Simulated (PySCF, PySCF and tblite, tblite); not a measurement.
# C₇H₁₀F+: a path driven as rotation about a bond, and NMR exchange

Aim: the barrier and rate of rotation about a bond in C₇H₁₀F+ (`C=C(F)C(=C)[C+](C)C`), and what it does to NMR lines.

Computed with tblite 0.8.0 (tight binding) and PySCF 2.14.0 (DFT, with response routines of our own); each step states its level. Atoms count from 0 throughout.

## Step 1: The starting structure

18 atoms, charge 1, multiplicity 1; geometry from: force field or distance geometry start.

Bonds of the start (Å): C0–C1 1.33, C0–H8 1.08, C0–H9 1.09, C1–C3 1.46, C1–F2 1.37, C3–C4 1.36, C3–C5 1.46, C4–H10 1.09, C4–H11 1.08, C5–C6 1.49, C5–C7 1.50, C6–H12 1.10, C6–H13 1.10, C6–H14 1.10, C7–H15 1.08, C7–H16 1.10, C7–H17 1.09.

## Step 2: GFN2-xTB relaxation, start minimum

The job: settings as JSON, then the geometry in Å.

```
{"job": {"xc": "GFN2-xTB", "basis": "xTB", "kind": "relax"}, "charge": 1, "multiplicity": 1}
C      2.155400     1.162000     0.115800
C      1.643200     0.109400     0.752200
F      2.371000    -0.382900     1.808800
C      0.411400    -0.589500     0.407100
C      0.265300    -1.869400     0.844000
C     -0.704500     0.011700    -0.310400
C     -1.349600    -0.680300    -1.464400
C     -1.226900     1.351100     0.111000
H      3.085200     1.602700     0.448500
H      1.652100     1.600000    -0.740300
H     -0.638500    -2.442300     0.644800
H      1.042900    -2.378600     1.398500
H     -2.298700    -1.138500    -1.135000
H     -0.706000    -1.466100    -1.884400
H     -1.568300     0.037900    -2.261700
H     -0.958000     2.112300    -0.612900
H     -2.324700     1.317000     0.173400
H     -0.860000     1.649800     1.087900
```

The run is started by

```
OMP_NUM_THREADS=1 python ens_run.py task.json out
```

One launch serves the whole session.

Log:

```text
step      E/eV     max force
  0    -660.70157    1.438
  1    -660.79326    0.615
  2    -660.82751    0.695
  3    -660.86126    0.706
  4    -660.87942    0.296
  5    -660.88703    0.212
  6    -660.89233    0.182
  7    -660.89712    0.149
  8    -660.89952    0.102
  9    -660.90121    0.101
 10    -660.90291    0.127
 11    -660.90446    0.097
 12    -660.90565    0.090
 13    -660.90684    0.102
 14    -660.90862    0.168
 15    -660.91121    0.191
 16    -660.91415    0.151
 17    -660.91689    0.135
 18    -660.91935    0.116
 19    -660.92154    0.138
 20    -660.92352    0.126
 21    -660.92519    0.109
 22    -660.92678    0.105
 23    -660.92882    0.171
 24    -660.93128    0.171
 25    -660.93343    0.100
 26    -660.93501    0.087
 27    -660.93640    0.122
 28    -660.93805    0.161
 29    -660.94012    0.146
 30    -660.94226    0.123
 31    -660.94435    0.109
 32    -660.94671    0.157
 33    -660.94941    0.170
 34    -660.95193    0.130
 35    -660.95401    0.161
 36    -660.95604    0.147
 37    -660.95847    0.186
 38    -660.96094    0.176
 39    -660.96260    0.108
 40    -660.96349    0.075
 41    -660.96412    0.086
 42    -660.96487    0.098
 43    -660.96582    0.099
 44    -660.96689    0.096
 45    -660.96807    0.110
 46    -660.96938    0.130
 47    -660.97094    0.112
 48    -660.97239    0.092
 49    -660.97345    0.089
 50    -660.97425    0.064
 51    -660.97492    0.060
 52    -660.97543    0.055
 53    -660.97578    0.053
 54    -660.97601    0.034
 55    -660.97615    0.030
 56    -660.97625    0.026
 57    -660.97636    0.034
 58    -660.97650    0.034
 59    -660.97665    0.040
 60    -660.97678    0.032
 61    -660.97688    0.023
 62    -660.97694    0.024
 63    -660.97699    0.019
 64    -660.97703    0.016
 65    -660.97705    0.010
 66    -660.97708    0.013
 67    -660.97710    0.011
 68    -660.97713    0.013
 69    -660.97716    0.016
 70    -660.97720    0.017
 71    -660.97723    0.016
 72    -660.97725    0.010
 73    -660.97727    0.010
 74    -660.97728    0.008
 75    -660.97730    0.007
 76    -660.97731    0.008
 77    -660.97733    0.008
 78    -660.97735    0.011
 79    -660.97738    0.013
 80    -660.97741    0.011
 81    -660.97743    0.014
 82    -660.97746    0.013
 83    -660.97748    0.010
 84    -660.97750    0.009
 85    -660.97752    0.012
 86    -660.97754    0.013
 87    -660.97755    0.011
 88    -660.97757    0.007
 89    -660.97758    0.007
 90    -660.97758    0.008
 91    -660.97759    0.009
 92    -660.97760    0.012
 93    -660.97762    0.010
 94    -660.97762    0.006
 95    -660.97763    0.006
 96    -660.97764    0.006
 97    -660.97764    0.007
 98    -660.97764    0.006
 99    -660.97765    0.005
100    -660.97765    0.005
101    -660.97766    0.006
102    -660.97766    0.006
103    -660.97766    0.004
104    -660.97766    0.004
105    -660.97767    0.004
106    -660.97767    0.003
107    -660.97767    0.004
108    -660.97767    0.004
109    -660.97767    0.004
110    -660.97768    0.005
111    -660.97768    0.005
112    -660.97768    0.003
113    -660.97768    0.003
114    -660.97769    0.004
115    -660.97769    0.006
116    -660.97769    0.005
117    -660.97770    0.005
118    -660.97770    0.005
119    -660.97770    0.007
120    -660.97771    0.008
121    -660.97772    0.009
122    -660.97772    0.006
123    -660.97773    0.005
124    -660.97773    0.004
125    -660.97774    0.005
126    -660.97774    0.006
127    -660.97774    0.005
128    -660.97775    0.004
129    -660.97775    0.004
130    -660.97775    0.003
```

Relaxing gained 0.276 eV and moved the atoms by 0.36 Å on average (rms).

## Step 3: Relaxed scan, rotation

The job: settings as JSON, then the geometry in Å.

```
{"job": {"xc": "GFN2-xTB", "basis": "xTB", "coordinate": [["t", [1, 3, 5, 6], 0.25], ["t", [1, 3, 5, 7], 0.25], ["t", [4, 3, 5, 6], 0.25], ["t", [4, 3, 5, 7], 0.25]], "kind": "drive"}, "charge": 1, "multiplicity": 1}
C      2.090809     1.263890     0.345981
C      1.529490     0.183554     0.866405
F      2.027190    -0.343797     1.997253
C      0.416526    -0.624751     0.312550
C      0.415840    -1.961441     0.556418
C     -0.689725    -0.001757    -0.348623
C     -1.546484    -0.755824    -1.257160
C     -1.019193     1.391869    -0.097166
H      2.937626     1.714864     0.833237
H      1.761668     1.699719    -0.577213
H     -0.384792    -2.613650     0.251042
H      1.202193    -2.405771     1.148703
H     -2.360816    -1.206708    -0.675437
H     -1.032306    -1.566656    -1.767951
H     -2.039602    -0.101203    -1.975574
H     -0.643336     1.999194    -0.930079
H     -2.099710     1.549184    -0.113632
H     -0.574136     1.785602     0.814244
```

Log:

```text
point  coordinate     E/eV
  0     80.500     -660.96004
  1     95.500     -660.92921
  2    110.600     -660.90864
  3    125.400     -660.88488
  4    140.100     -660.82850
  5    155.300     -660.85307
  6    170.400     -660.85493
  7    186.000     -660.84667
  8    201.400     -660.90027
  9    216.500     -660.98948
 10    230.900     -661.03600
 11    245.500     -661.02301
```

The highest point is number 4, 3.0 kcal/mol above the first.

## Step 4: Nudged elastic band, leg 1

Changed since step 3:

```diff
@@ -1,2 +1,2 @@
-{"job": {"xc": "GFN2-xTB", "basis": "xTB", "coordinate": [["t", [1, 3, 5, 6], 0.25], ["t", [1, 3, 5, 7], 0.25], ["t", [4, 3, 5, 6], 0.25], ["t", [4, 3, 5, 7], 0.25]], "kind": "drive"}, "charge": 1, "multiplicity": 1}
+{"job": {"xc": "GFN2-xTB", "basis": "xTB", "kind": "neb"}, "charge": 1, "multiplicity": 1}
 C      2.090809     1.263890     0.345981
```

Log:

```text
image   E - E0 / eV
  0       0.0000
  1       0.0587
  2       0.1297
  3       0.0692
  4       0.0249
  5      -0.0752
  6      -0.1099
```

The highest point is number 2, 3.0 kcal/mol above the first.

## Step 5: Saddle search, leg 1

The job: settings as JSON, then the geometry in Å.

```
{"job": {"xc": "GFN2-xTB", "basis": "xTB", "kind": "saddle"}, "charge": 1, "multiplicity": 1}
C      2.061661     1.164991     1.041883
C      1.212191     0.167990     1.169602
F      0.886822    -0.331864     2.374570
C      0.463789    -0.586736     0.104495
C      0.921148    -1.788317    -0.282791
C     -0.754827    -0.002862    -0.381557
C     -1.950202    -0.820588    -0.432628
C     -0.804505     1.397173    -0.761960
H      2.525811     1.589256     1.915689
H      2.342216     1.558958     0.084036
H      0.463562    -2.347224    -1.083778
H      1.836290    -2.188815     0.122573
H     -2.392440    -0.771516     0.575067
H     -1.740948    -1.879406    -0.588421
H     -2.706813    -0.440666    -1.117074
H     -0.400653     1.461572    -1.782472
H     -1.817087     1.793958    -0.797782
H     -0.146016     2.024099    -0.159452
```

Log:

```text
step      E/eV     max force
  0    -660.84810   0.0576
  1    -660.86266   0.0635
  2    -660.87207   0.2065
  3    -660.86763   0.0361
  4    -660.87400   0.0322
  5    -660.88145   0.0772
  6    -660.87803   0.0166
  7    -660.88292   0.0220
  8    -660.88705   0.0228
  9    -660.89033   0.0219
 10    -660.89354   0.0333
 11    -660.89647   0.0190
 12    -660.89863   0.0898
 13    -660.89767   0.0106
 14    -660.89877   0.0444
 15    -660.89808   0.0081
 16    -660.89891   0.0083
 17    -660.89973   0.0264
 18    -660.89919   0.0086
 19    -660.89947   0.0121
 20    -660.89974   0.0130
 21    -660.90000   0.0101
 22    -660.90043   0.0130
 23    -660.90084   0.0141
 24    -660.90124   0.0141
 25    -660.90183   0.0122
 26    -660.90256   0.0191
 27    -660.90320   0.0336
 28    -660.90389   0.0186
 29    -660.90472   0.0238
 30    -660.90530   0.0733
 31    -660.90500   0.0097
 32    -660.90531   0.0212
 33    -660.90572   0.0072
 34    -660.90629   0.0112
 35    -660.90684   0.0318
 36    -660.90646   0.0046
 37    -660.90679   0.0083
 38    -660.90714   0.0041
 39    -660.90767   0.0071
 40    -660.90825   0.0136
 41    -660.90893   0.0068
 42    -660.91000   0.0114
 43    -660.91126   0.0130
 44    -660.91273   0.0158
 45    -660.91441   0.0241
 46    -660.91631   0.0099
 47    -660.91916   0.0322
 48    -660.91723   0.0105
 49    -660.91840   0.0112
 50    -660.91961   0.0094
 51    -660.92136   0.0099
 52    -660.92317   0.0139
 53    -660.92481   0.0246
 54    -660.92621   0.0312
 55    -660.92797   0.0130
 56    -660.93046   0.0170
 57    -660.93278   0.0334
 58    -660.93454   0.0630
 59    -660.93652   0.0418
 60    -660.93826   0.0669
 61    -660.93989   0.0394
 62    -660.94034   0.0486
 63    -660.94032   0.0867
 64    -660.94056   0.0285
 65    -660.94061   0.0055
 66    -660.94065   0.0126
 67    -660.94066   0.0014
lowest wavenumbers (cm-1): -53.1 56.6 72.6 157.4 165.7 189.6
```

Point group C1; 1 imaginary mode, 53i cm⁻¹, carried by F2, C0, C4. Steps downhill from it reached both ends.

## Step 6: Nudged elastic band, leg 2

The job: settings as JSON, then the geometry in Å.

```
{"job": {"xc": "GFN2-xTB", "basis": "xTB", "kind": "neb"}, "charge": 1, "multiplicity": 1}
C      2.459138     0.749087     1.106541
C      1.150330     0.588440     1.001578
F      0.321590     1.364674     1.733948
C      0.429567    -0.394521     0.158173
C      0.996094    -1.592668    -0.116185
C     -0.842395    -0.024961    -0.403204
C     -1.822064    -1.027509    -0.796053
C     -1.171743     1.375438    -0.578770
H      2.860659     1.489067     1.776775
H      3.154289     0.173476     0.526243
H      0.545955    -2.306173    -0.786082
H      1.964183    -1.849991     0.280432
H     -2.835447    -0.678665    -0.585771
H     -1.662047    -2.006617    -0.354263
H     -1.793776    -1.128497    -1.888621
H     -1.993834     1.533166    -1.273908
H     -1.498779     1.766349     0.398107
H     -0.303910     1.987590    -0.832239
```

Log:

```text
image   E - E0 / eV
  0       0.0000
  1       0.0999
  2       0.2374
  3       0.1954
  4       0.0872
  5       0.0379
  6      -0.0000
```

The highest point is number 2, 5.5 kcal/mol above the first.

## Step 7: Saddle search, leg 2

The job: settings as JSON, then the geometry in Å.

```
{"job": {"xc": "GFN2-xTB", "basis": "xTB", "kind": "saddle"}, "charge": 1, "multiplicity": 1}
C      2.205262     0.569875     1.563675
C      0.965661     0.289621     1.205619
F     -0.071396     0.604183     2.014030
C      0.521676    -0.395276    -0.036605
C      1.282501    -1.275584    -0.682013
C     -0.817520     0.008691    -0.449785
C     -1.947436    -0.791536    -0.051323
C     -0.981893     1.245537    -1.178853
H      2.398775     1.023018     2.521434
H      3.044050     0.362403     0.927641
H      0.964992    -1.732743    -1.602852
H      2.263710    -1.527641    -0.322502
H     -2.049019    -0.636590     1.036887
H     -1.754337    -1.864114    -0.136754
H     -2.886009    -0.502775    -0.519596
H     -1.145267     0.946588    -2.225759
H     -1.889922     1.787992    -0.905876
H     -0.103829     1.888352    -1.157367
```

Log:

```text
step      E/eV     max force
  0    -660.85027   0.0407
  1    -660.84732   0.1288
  2    -660.85026   0.0349
  3    -660.84886   0.0367
  4    -660.84750   0.0960
  5    -660.84841   0.0201
  6    -660.84785   0.0159
  7    -660.84707   0.0430
  8    -660.84760   0.0137
  9    -660.84727   0.0207
 10    -660.84695   0.0184
 11    -660.84665   0.0157
 12    -660.84668   0.0260
 13    -660.84699   0.0356
 14    -660.84715   0.0750
 15    -660.84719   0.0103
 16    -660.84735   0.0121
 17    -660.84748   0.0130
 18    -660.84759   0.0134
 19    -660.84767   0.0415
 20    -660.84766   0.0091
 21    -660.84773   0.0064
 22    -660.84779   0.0120
 23    -660.84785   0.0153
 24    -660.84791   0.0175
 25    -660.84791   0.0275
 26    -660.84799   0.0088
 27    -660.84801   0.0413
 28    -660.84803   0.0042
 29    -660.84807   0.0099
 30    -660.84811   0.0094
 31    -660.84819   0.0145
 32    -660.84827   0.0184
 33    -660.84836   0.0304
 34    -660.84838   0.0323
 35    -660.84847   0.0572
 36    -660.84870   0.0149
 37    -660.84881   0.0551
 38    -660.84877   0.0112
 39    -660.84888   0.0196
 40    -660.84901   0.0188
 41    -660.84919   0.0214
 42    -660.84938   0.0299
 43    -660.84956   0.0250
 44    -660.84946   0.0992
 45    -660.84970   0.0234
 46    -660.84983   0.0071
 47    -660.84991   0.0444
 48    -660.84989   0.0066
 49    -660.84997   0.0144
 50    -660.85005   0.0149
 51    -660.85012   0.0127
 52    -660.85020   0.0220
 53    -660.85025   0.0158
 54    -660.85006   0.0785
 55    -660.85026   0.0156
 56    -660.85030   0.0022
lowest wavenumbers (cm-1): -109.5 26.3 38.3 139.2 147.8 196.9
```

Point group Cs; 1 imaginary mode, 110i cm⁻¹, carried by C6, C7, C4. Steps downhill from it reached both ends.

## Step 8: Shieldings, start: PBE/pcSseg-1 in water

The job: settings as JSON, then the geometry in Å.

```
{"job": {"kind": "nmr", "xc": "PBE", "basis": "pcSseg-1", "solvent": "water", "pop": false}, "charge": 1, "multiplicity": 1}
C      2.090809     1.263890     0.345981
C      1.529490     0.183554     0.866405
F      2.027190    -0.343797     1.997253
C      0.416526    -0.624751     0.312550
C      0.415840    -1.961441     0.556418
C     -0.689725    -0.001757    -0.348623
C     -1.546484    -0.755824    -1.257160
C     -1.019193     1.391869    -0.097166
H      2.937626     1.714864     0.833237
H      1.761668     1.699719    -0.577213
H     -0.384792    -2.613650     0.251042
H      1.202193    -2.405771     1.148703
H     -2.360816    -1.206708    -0.675437
H     -1.032306    -1.566656    -1.767951
H     -2.039602    -0.101203    -1.975574
H     -0.643336     1.999194    -0.930079
H     -2.099710     1.549184    -0.113632
H     -0.574136     1.785602     0.814244
```

Log:

```text
coarse grid: 14888 points
cycle   1  E = -371.6746219935  dE =  9.527e-01  |g| = 6.795e-01  |ddm| = 3.911e+00
cycle   2  E = -371.3480827326  dE =  3.265e-01  |g| = 1.300e+00  |ddm| = 1.771e+00
cycle   3  E = -371.7356531266  dE = -3.876e-01  |g| = 3.641e-01  |ddm| = 1.498e+00
cycle   4  E = -371.7720026632  dE = -3.635e-02  |g| = 1.115e-01  |ddm| = 4.016e-01
cycle   5  E = -371.7737014536  dE = -1.699e-03  |g| = 8.099e-02  |ddm| = 1.714e-01
cycle   6  E = -371.7755874875  dE = -1.886e-03  |g| = 1.536e-02  |ddm| = 8.189e-02
cycle   7  E = -371.7756243564  dE = -3.687e-05  |g| = 8.987e-03  |ddm| = 1.938e-02
cycle   8  E = -371.7756424020  dE = -1.805e-05  |g| = 8.595e-04  |ddm| = 8.522e-03
cycle   9  E = -371.7756425433  dE = -1.413e-07  |g| = 4.787e-04  |ddm| = 1.102e-03
final grid: 143784 points
cycle  10  E = -371.8505560791  dE = -6.657e-05  |g| = 1.422e-02  |ddm| = 6.321e-02
cycle  11  E = -371.8505109951  dE =  4.508e-05  |g| = 2.029e-02  |ddm| = 2.847e-02
cycle  12  E = -371.8506060284  dE = -9.503e-05  |g| = 4.044e-03  |ddm| = 1.844e-02
cycle  13  E = -371.8506084649  dE = -2.436e-06  |g| = 5.070e-04  |ddm| = 3.548e-03
cycle  14  E = -371.8506084735  dE = -8.593e-09  |g| = 4.664e-04  |ddm| = 8.545e-04
cycle  15  E = -371.8506085378  dE = -6.429e-08  |g| = 6.656e-05  |ddm| = 4.701e-04
cycle  16  E = -371.8506085387  dE = -9.840e-10  |g| = 3.109e-05  |ddm| = 8.830e-05
converged SCF energy = -371.8506085387

GIAO shielding tensors (ppm)
atom      isotropic    diamagn.    paramagn.     s11        s22        s33       span
  0 C       75.016     260.443    -185.427    -19.178     82.329    161.899    181.078
  1 C       15.165     250.858    -235.693    -83.661     57.923     71.234    154.895
  2 F      248.412     475.337    -226.925    167.378    264.312    313.545    146.166
  3 C       22.926     263.000    -240.074    -67.962      8.229    128.510    196.472
  4 C        8.512     251.270    -242.758    -86.865    -55.319    167.720    254.584
  5 C      -95.663     262.607    -358.270   -248.614   -186.317    147.942    396.555
  6 C      140.454     251.448    -110.994    107.966    151.069    162.328     54.362
  7 C      133.538     253.071    -119.533     99.282    140.396    160.936     61.654
  8 H       25.726      28.139      -2.413     23.087     25.078     29.013      5.926
  9 H       26.374      33.916      -7.542     23.573     25.583     29.968      6.395
 10 H       23.118      30.751      -7.633     18.392     23.346     27.615      9.223
 11 H       23.305      29.367      -6.062     18.636     22.836     28.444      9.808
 12 H       27.640      27.607       0.034     23.866     26.106     32.949      9.083
 13 H       27.728      30.537      -2.810     24.129     27.371     31.683      7.554
 14 H       27.654      28.352      -0.698     24.134     27.924     30.903      6.769
 15 H       27.534      28.904      -1.370     23.639     26.762     32.201      8.562
 16 H       27.514      28.478      -0.964     23.874     27.381     31.286      7.412
 17 H       27.676      31.763      -4.087     23.731     28.814     30.482      6.751
```

It took 20 s on 1 thread of AMD EPYC 7B13, shared host; peak memory 0.76 GiB.

This run: HOMO -6.76 eV, LUMO -5.22 eV.

## Step 9: Shieldings, saddle of leg 2: PBE/pcSseg-1 in water

The job: settings as JSON, then the geometry in Å.

```
{"job": {"kind": "nmr", "xc": "PBE", "basis": "pcSseg-1", "solvent": "water", "pop": false}, "charge": 1, "multiplicity": 1}
C      2.220550     0.298118     1.675018
C      1.030577     0.380072     1.105015
F      0.076106     1.176620     1.650342
C      0.545634    -0.303792    -0.110316
C      1.276313    -1.139762    -0.845875
C     -0.844515     0.016242    -0.454313
C     -1.899804    -0.774634     0.124567
C     -1.105153     1.163110    -1.285976
H      2.427102     0.863350     2.567670
H      3.005482    -0.317421     1.281843
H      0.876386    -1.614919    -1.724470
H      2.293503    -1.370999    -0.589455
H     -2.006334    -0.434937     1.168851
H     -1.625357    -1.827668     0.223879
H     -2.865360    -0.644035    -0.359619
H     -0.388645     1.239165    -2.109119
H     -2.132757     1.232509    -1.634813
H     -0.883727     2.058982    -0.683230
```

Log:

```text
coarse grid: 14888 points
cycle   1  E = -371.6401297137  dE =  9.941e-01  |g| = 7.369e-01  |ddm| = 3.922e+00
cycle   2  E = -370.6389922108  dE =  1.001e+00  |g| = 1.866e+00  |ddm| = 2.525e+00
cycle   3  E = -371.6723838115  dE = -1.033e+00  |g| = 5.606e-01  |ddm| = 2.363e+00
cycle   4  E = -371.7562127013  dE = -8.383e-02  |g| = 1.174e-01  |ddm| = 5.014e-01
cycle   5  E = -371.7549525912  dE =  1.260e-03  |g| = 1.360e-01  |ddm| = 1.888e-01
cycle   6  E = -371.7597716433  dE = -4.819e-03  |g| = 3.273e-02  |ddm| = 1.263e-01
cycle   7  E = -371.7599853610  dE = -2.137e-04  |g| = 1.888e-02  |ddm| = 3.992e-02
cycle   8  E = -371.7600553767  dE = -7.002e-05  |g| = 1.747e-03  |ddm| = 1.533e-02
cycle   9  E = -371.7600559447  dE = -5.680e-07  |g| = 7.410e-04  |ddm| = 2.233e-03
final grid: 143784 points
cycle  10  E = -371.8344303391  dE = -5.249e-05  |g| = 1.486e-02  |ddm| = 4.806e-02
cycle  11  E = -371.8343667480  dE =  6.359e-05  |g| = 2.342e-02  |ddm| = 2.993e-02
cycle  12  E = -371.8344808726  dE = -1.141e-04  |g| = 4.538e-03  |ddm| = 2.070e-02
cycle  13  E = -371.8344843783  dE = -3.506e-06  |g| = 6.643e-04  |ddm| = 4.155e-03
cycle  14  E = -371.8344844702  dE = -9.194e-08  |g| = 3.346e-04  |ddm| = 8.112e-04
cycle  15  E = -371.8344845009  dE = -3.069e-08  |g| = 4.973e-05  |ddm| = 2.961e-04
cycle  16  E = -371.8344845014  dE = -5.575e-10  |g| = 1.978e-05  |ddm| = 6.206e-05
converged SCF energy = -371.8344845014

GIAO shielding tensors (ppm)
atom      isotropic    diamagn.    paramagn.     s11        s22        s33       span
  0 C       86.948     259.097    -172.149     -1.797     95.920    166.721    168.519
  1 C       12.553     247.279    -234.726    -87.857     61.283     64.233    152.090
  2 F      258.644     479.227    -220.582    185.805    279.999    310.128    124.322
  3 C       26.362     270.494    -244.131    -61.731     46.257     94.561    156.293
  4 C       62.055     252.335    -190.280    -20.879     33.462    173.582    194.461
  5 C     -167.260     262.801    -430.061   -356.384   -286.638    141.243    497.628
  6 C      120.145     251.817    -131.672     74.656    139.719    146.059     71.404
  7 C      120.784     251.773    -130.989     74.227    142.447    145.677     71.449
  8 H       26.178      28.393      -2.215     23.800     24.818     29.917      6.117
  9 H       25.846      32.212      -6.366     24.317     24.381     28.840      4.523
 10 H       26.150      31.193      -5.042     23.540     25.461     29.450      5.910
 11 H       25.266      31.699      -6.432     23.575     24.425     27.799      4.224
 12 H       26.860      28.112      -1.253     23.985     26.036     30.558      6.572
 13 H       26.814      29.305      -2.492     23.875     27.091     29.475      5.600
 14 H       26.873      28.191      -1.318     24.281     26.546     29.793      5.512
 15 H       26.779      28.988      -2.209     23.746     26.907     29.685      5.939
 16 H       26.957      28.363      -1.406     24.378     26.687     29.807      5.429
 17 H       26.867      28.337      -1.471     23.923     26.197     30.481      6.558
```

It took 20 s on 1 thread of AMD EPYC 7B13, shared host; peak memory 0.77 GiB.

This run: HOMO -6.41 eV, LUMO -5.28 eV.

(Part 1 of 2 ends here.)
